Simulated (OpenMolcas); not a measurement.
# Ag⁵⁺ among point charges: CASSCF and CASPT2 levels and susceptibility, part 2 of 2

Aim: the splitting of the states of Ag⁵⁺ in the field of 8 point charges, its lowest levels with spin-orbit coupling and its magnetic susceptibility.

OpenMolcas 26.06; ANO-RCC-VDZP, DKH2, active space 6 electrons in 5 orbitals (4d), orbitals: per spin and parity. Surroundings: 8 point charges of -0.6 e arranged as a cube (Oh), 2.26 Å from the ion. The steps go on from the part before.

## 7. CASPT2: IPEA 0.25, imaginary shift 0.1 (closed shells correlated: 4s 4p)

a.inp reads:

```
>>> COPY JOB001 $Project.JobIph
&CASPT2
Multistate=5 1 2 3 4 5
NoMult
Frozen=8 6
IPEA=0.25
Imaginary=0.1
MaxIter=60
WThr=0.0 0.3 0.05
PrWF=0.5
NoMix
>>> COPY JOB002 $Project.JobIph
&CASPT2
Multistate=45 1 2 3 4 5 6 7 8 9 10 11 12 13 14 15 16 17 18 19 20 21 22
23 24 25 26 27 28 29 30 31 32 33 34 35 36 37 38 39 40 41 42 43 44 45
NoMult
Frozen=8 6
IPEA=0.25
Imaginary=0.1
MaxIter=60
WThr=0.0 0.3 0.05
PrWF=0.5
NoMix
>>> COPY JOB003 $Project.JobIph
&CASPT2
Multistate=50 1 2 3 4 5 6 7 8 9 10 11 12 13 14 15 16 17 18 19 20 21 22
23 24 25 26 27 28 29 30 31 32 33 34 35 36 37 38 39 40 41 42 43 44 45 46
47 48 49 50
NoMult
Frozen=8 6
IPEA=0.25
Imaginary=0.1
MaxIter=60
WThr=0.0 0.3 0.05
PrWF=0.5
NoMix
```

Standard output:

```text
Orbital specifications:
      -----------------------

      Symmetry species                           1   2
                                                ag  au
      Frozen orbitals                            8   6
      Inactive orbitals                          1   3
      Active orbitals                            5   0
      Secondary orbitals                         7  13
      Deleted orbitals                           0   0
      Number of basis functions                 21  22
Type of calculation                        SS-CASPT2
      Fock operator                              state-specific
      IPEA shift                                 0.25
      Real shift                                 0.00
      Imaginary shift                            0.10
      The input orbitals will be transformed to quasi-canonical
Reference energy:       -5311.0824242995
      E2 (Non-variational):      -0.2102382097
      Shift correction:          -0.0000603484
      E2 (Variational):          -0.2102985581
      Total energy:           -5311.2927228575
      Residual norm:              0.0000000316
      Reference weight:           0.96655
      Contributions to the CASPT2 correlation energy
      Active & Virtual Only:         -0.0587692666
      One Inactive Excited:          -0.1044816089
      Two Inactive Excited:          -0.0469873343
Reference energy:       -5311.0824242995
      E2 (Non-variational):      -0.2102400837
      Shift correction:          -0.0000603982
      E2 (Variational):          -0.2103004819
      Total energy:           -5311.2927247814
      Residual norm:              0.0000000330
      Reference weight:           0.96654
      Contributions to the CASPT2 correlation energy
      Active & Virtual Only:         -0.0587720070
      One Inactive Excited:          -0.1044809427
      Two Inactive Excited:          -0.0469871341
::    CASPT2 Root  1     Total energy:  -5311.29272286
::    CASPT2 Root  2     Total energy:  -5311.29272478
::    CASPT2 Root  3     Total energy:  -5311.28924676
::    CASPT2 Root  4     Total energy:  -5311.28924427
::    CASPT2 Root  5     Total energy:  -5311.28924676
Orbital specifications:
      -----------------------

      Symmetry species                           1   2
                                                ag  au
      Frozen orbitals                            8   6
      Inactive orbitals                          1   3
      Active orbitals                            5   0
      Secondary orbitals                         7  13
      Deleted orbitals                           0   0
      Number of basis functions                 21  22
Type of calculation                        SS-CASPT2
      Fock operator                              state-specific
      IPEA shift                                 0.25
      Real shift                                 0.00
      Imaginary shift                            0.10
      The input orbitals will be transformed to quasi-canonical
Reference energy:       -5310.9789103835
      E2 (Non-variational):      -0.2131607917
      Shift correction:          -0.0000609948
      E2 (Variational):          -0.2132217865
      Total energy:           -5311.1921321700
      Residual norm:              0.0000006038
      Reference weight:           0.96607
      Contributions to the CASPT2 correlation energy
      Active & Virtual Only:         -0.0567054070
      One Inactive Excited:          -0.1142808781
      Two Inactive Excited:          -0.0421745066
Reference energy:       -5310.9789103835
      E2 (Non-variational):      -0.2132008438
      Shift correction:          -0.0000610265
      E2 (Variational):          -0.2132618703
      Total energy:           -5311.1921722538
      Residual norm:              0.0000006034
      Reference weight:           0.96605
      Contributions to the CASPT2 correlation energy
      Active & Virtual Only:         -0.0567084078
      One Inactive Excited:          -0.1142972382
      Two Inactive Excited:          -0.0421951978
::    CASPT2 Root  1     Total energy:  -5311.19213217
::    CASPT2 Root  2     Total energy:  -5311.19217225
::    CASPT2 Root  3     Total energy:  -5311.19216760
::    CASPT2 Root  4     Total energy:  -5311.19199831
::    CASPT2 Root  5     Total energy:  -5311.19182457
::    CASPT2 Root  6     Total energy:  -5311.18999999
::    CASPT2 Root  7     Total energy:  -5311.19002557
::    CASPT2 Root  8     Total energy:  -5311.18997025
::    CASPT2 Root  9     Total energy:  -5311.18940337
::    CASPT2 Root 10     Total energy:  -5311.18940005
::    CASPT2 Root 11     Total energy:  -5311.18939342
::    CASPT2 Root 12     Total energy:  -5311.19096462
::    CASPT2 Root 13     Total energy:  -5311.19099486
::    CASPT2 Root 14     Total energy:  -5311.19103763
::    CASPT2 Root 15     Total energy:  -5311.18425732
::    CASPT2 Root 16     Total energy:  -5311.18355134
::    CASPT2 Root 17     Total energy:  -5311.18365342
::    CASPT2 Root 18     Total energy:  -5311.18351612
::    CASPT2 Root 19     Total energy:  -5311.18127428
::    CASPT2 Root 20     Total energy:  -5311.18124863
::    CASPT2 Root 21     Total energy:  -5311.18089375
::    CASPT2 Root 22     Total energy:  -5311.17094268
::    CASPT2 Root 23     Total energy:  -5311.16966788
::    CASPT2 Root 24     Total energy:  -5311.16967074
::    CASPT2 Root 25     Total energy:  -5311.16962876
::    CASPT2 Root 26     Total energy:  -5311.16921075
::    CASPT2 Root 27     Total energy:  -5311.16897256
::    CASPT2 Root 28     Total energy:  -5311.16686031
::    CASPT2 Root 29     Total energy:  -5311.16685819
::    CASPT2 Root 30     Total energy:  -5311.16684018
Orbital specifications:
      -----------------------

      Symmetry species                           1   2
                                                ag  au
      Frozen orbitals                            8   6
      Inactive orbitals                          1   3
      Active orbitals                            5   0
      Secondary orbitals                         7  13
      Deleted orbitals                           0   0
      Number of basis functions                 21  22
Type of calculation                        SS-CASPT2
      Fock operator                              state-specific
      IPEA shift                                 0.25
      Real shift                                 0.00
      Imaginary shift                            0.10
      The input orbitals will be transformed to quasi-canonical
Reference energy:       -5310.9275752438
      E2 (Non-variational):      -0.2139201069
      Shift correction:          -0.0000615606
      E2 (Variational):          -0.2139816675
      Total energy:           -5311.1415569113
      Residual norm:              0.0000004322
      Reference weight:           0.96588
      Contributions to the CASPT2 correlation energy
      Active & Virtual Only:         -0.0555553778
      One Inactive Excited:          -0.1186776173
      Two Inactive Excited:          -0.0396871118
Reference energy:       -5310.9275752438
      E2 (Non-variational):      -0.2139771405
      Shift correction:          -0.0000616205
      E2 (Variational):          -0.2140387610
      Total energy:           -5311.1416140048
      Residual norm:              0.0000004302
      Reference weight:           0.96586
      Contributions to the CASPT2 correlation energy
      Active & Virtual Only:         -0.0555681567
      One Inactive Excited:          -0.1187201944
      Two Inactive Excited:          -0.0396887893
::    CASPT2 Root  1     Total energy:  -5311.14155691
::    CASPT2 Root  2     Total energy:  -5311.14161400
::    CASPT2 Root  3     Total energy:  -5311.14136800
::    CASPT2 Root  4     Total energy:  -5311.14158760
::    CASPT2 Root  5     Total energy:  -5311.14135095
::    CASPT2 Root  6     Total energy:  -5311.14126101
::    CASPT2 Root  7     Total energy:  -5311.13877094
::    CASPT2 Root  8     Total energy:  -5311.13874147
::    CASPT2 Root  9     Total energy:  -5311.13873339
::    CASPT2 Root 10     Total energy:  -5311.13903865
::    CASPT2 Root 11     Total energy:  -5311.13903958
::    CASPT2 Root 12     Total energy:  -5311.13899437
::    CASPT2 Root 13     Total energy:  -5311.13915938
::    CASPT2 Root 14     Total energy:  -5311.13819606
::    CASPT2 Root 15     Total energy:  -5311.13831835
::    CASPT2 Root 16     Total energy:  -5311.13821106
::    CASPT2 Root 17     Total energy:  -5311.13423468
::    CASPT2 Root 18     Total energy:  -5311.13421464
::    CASPT2 Root 19     Total energy:  -5311.13285291
::    CASPT2 Root 20     Total energy:  -5311.13285856
::    CASPT2 Root 21     Total energy:  -5311.13290055
::    CASPT2 Root 22     Total energy:  -5311.13029346
::    CASPT2 Root 23     Total energy:  -5311.11531866
::    CASPT2 Root 24     Total energy:  -5311.11527838
::    CASPT2 Root 25     Total energy:  -5311.11527434
::    CASPT2 Root 26     Total energy:  -5311.11164773
::    CASPT2 Root 27     Total energy:  -5311.11163704
::    CASPT2 Root 28     Total energy:  -5311.11166111
::    CASPT2 Root 29     Total energy:  -5311.08005509
::    CASPT2 Root 30     Total energy:  -5311.08016760
```

This run: 6.5 s of run time, 1 thread of Arm Neoverse V1, shared host.

SS-CASPT2: lowest energy less the reference's lowest, -0.2103 hartree; reference weights 0.958 to 0.967.

States without spin-orbit coupling:

```
state  degeneracy  E (cm-1)  free-ion L (%)
   5E           2         0         D (100)
  5T2           3       763         D (100)
  3T1           3     22072          H (98)
   3E           2     22126         H (100)
  3T1           3     22326          P (80)
  3T2           3     22546          H (99)
  3T1           3     22677          H (98)
  3A2           1     23806         F (100)
  3T2           3     23956          F (98)
  3T1           3     24490          F (82)
  3A1           1     26728         G (100)
  3T1           3     27010          G (98)
   3E           2     27134         G (100)
  3T2           3     27625          G (99)
   1E           2     33171          I (99)
  1T2           3     33204          I (99)
  1A2           1     33242         I (100)
   3E           2     33460         D (100)
  1A1           1     33703          I (92)
  1T1           3     33733          I (95)
  1T2           3     33794          I (98)
  3T2           3     33798         D (100)
  1T2           3     33905          G (96)
   1E           2     34787          G (99)
```

With spin-orbit coupling:

| E (cm-1) | Degeneracy | Label | 2S+1 |
| --- | --- | --- | --- |
| 0 | 1 | A1 | 5 |
| 63 | 3 | T1 | 5 |
| 110 | 2 | E | 5 |
| 260 | 3 | T2 | 5 |
| 2560 | 1 | A2 | 5 |
| 2900 | 3 | T2 | 5 |
| 3230 | 3 | T1 | 5 |
| 4230 | 2 | E | 5 |
| 4480 | 3 | T2 | 5 |
| 5400 | 3 | T1 | 5 |
| 5850 | 1 | A1 | 5 |
| 21560 | 2 | E | 3 |
| 21690 | 3 | T2 | 3 |
| 22120 | 3 | T2 | 3 |
| 22380 | 3 | T1 | 3 |
| 22640 | 1 | A1 | 3 |
| 22650 | 2 | E | 3 |
| 23350 | 3 | T1 | 3 |
| 23360 | 1 | A1 | 3 |
| 23390 | 3 | T2 | 3 |
| 23680 | 1 | A2 | 3 |
| 23750 | 3 | T2 | 3 |
| 23760 | 3 | T1 | 3 |
| 23770 | 2 | E | 3 |

Powder χT (cm³ K/mol): 0.25 at 2 K, 0.62 at 5 K, 1.25 at 10 K, 2.44 at 20 K, 4.36 at 50 K, 5.07 at 100 K, 5.29 at 150 K, 5.39 at 200 K, 5.44 at 250 K, 5.48 at 300 K.

## 8. The methods side by side

A. CASSCF
B. SS-CASPT2, IPEA 0.25, imaginary shift 0.1 (closed shells correlated: 4s 4p)

```
method  ground state  first state of that spin (cm-1)  first gap with spin-orbit (cm-1)  χT at 300 K
     A            5E                        5T2 726.4                              60.5         5.50
     B            5E                        5T2 763.3                              62.6         5.48
```

## 9. What came out

The summary covers parts 1 to 2.

| quantity | value |
| --- | --- |
| method | SS-CASPT2, IPEA 0.25, imaginary shift 0.1 (closed shells correlated: 4s 4p) |
| spin-free ground state | 5E, 2-fold in its orbital part |
| first state of the same spin within the active space | 5T2 at 763 cm⁻¹ |
| lowest level | 1-fold A1 |
| next level | 62.6 cm⁻¹ |
| χT at 300 K | 5.48 cm³ K/mol |
| effective moment at 300 K | 6.62 μB |

Cost by method:

```
                                              method  time of its own steps  time with the reference
                                           A. CASSCF                   25 s                     25 s
B. SS-CASPT2, IPEA 0.25, imaginary shift 0.1, +4s 4p                  6.5 s                     31 s
```

Times are of one thread on a shared host.

In words: The spin-free ground state (5E) comes to 100 % from free-ion D terms and keeps the highest spin of the shell. χT at 300 K is 5.48, against 3.01 cm³ K/mol for the spin alone, so orbital moment adds to it. An active space of the d shell alone favours high spin; real ions in strong fields can be low spin. CASPT2 does not keep the components of a term degenerate, and the means are used. An orbital doublet at a regular site is open to a Jahn-Teller distortion, which this geometry leaves out. The field of point charges can differ much from that of real complexes. With metal d orbitals alone active, the gaps between spin states are rough; where two lie within a few thousand cm-1, their order is open. Point charges carry no covalency, so the field is a model and not that of real ligands.
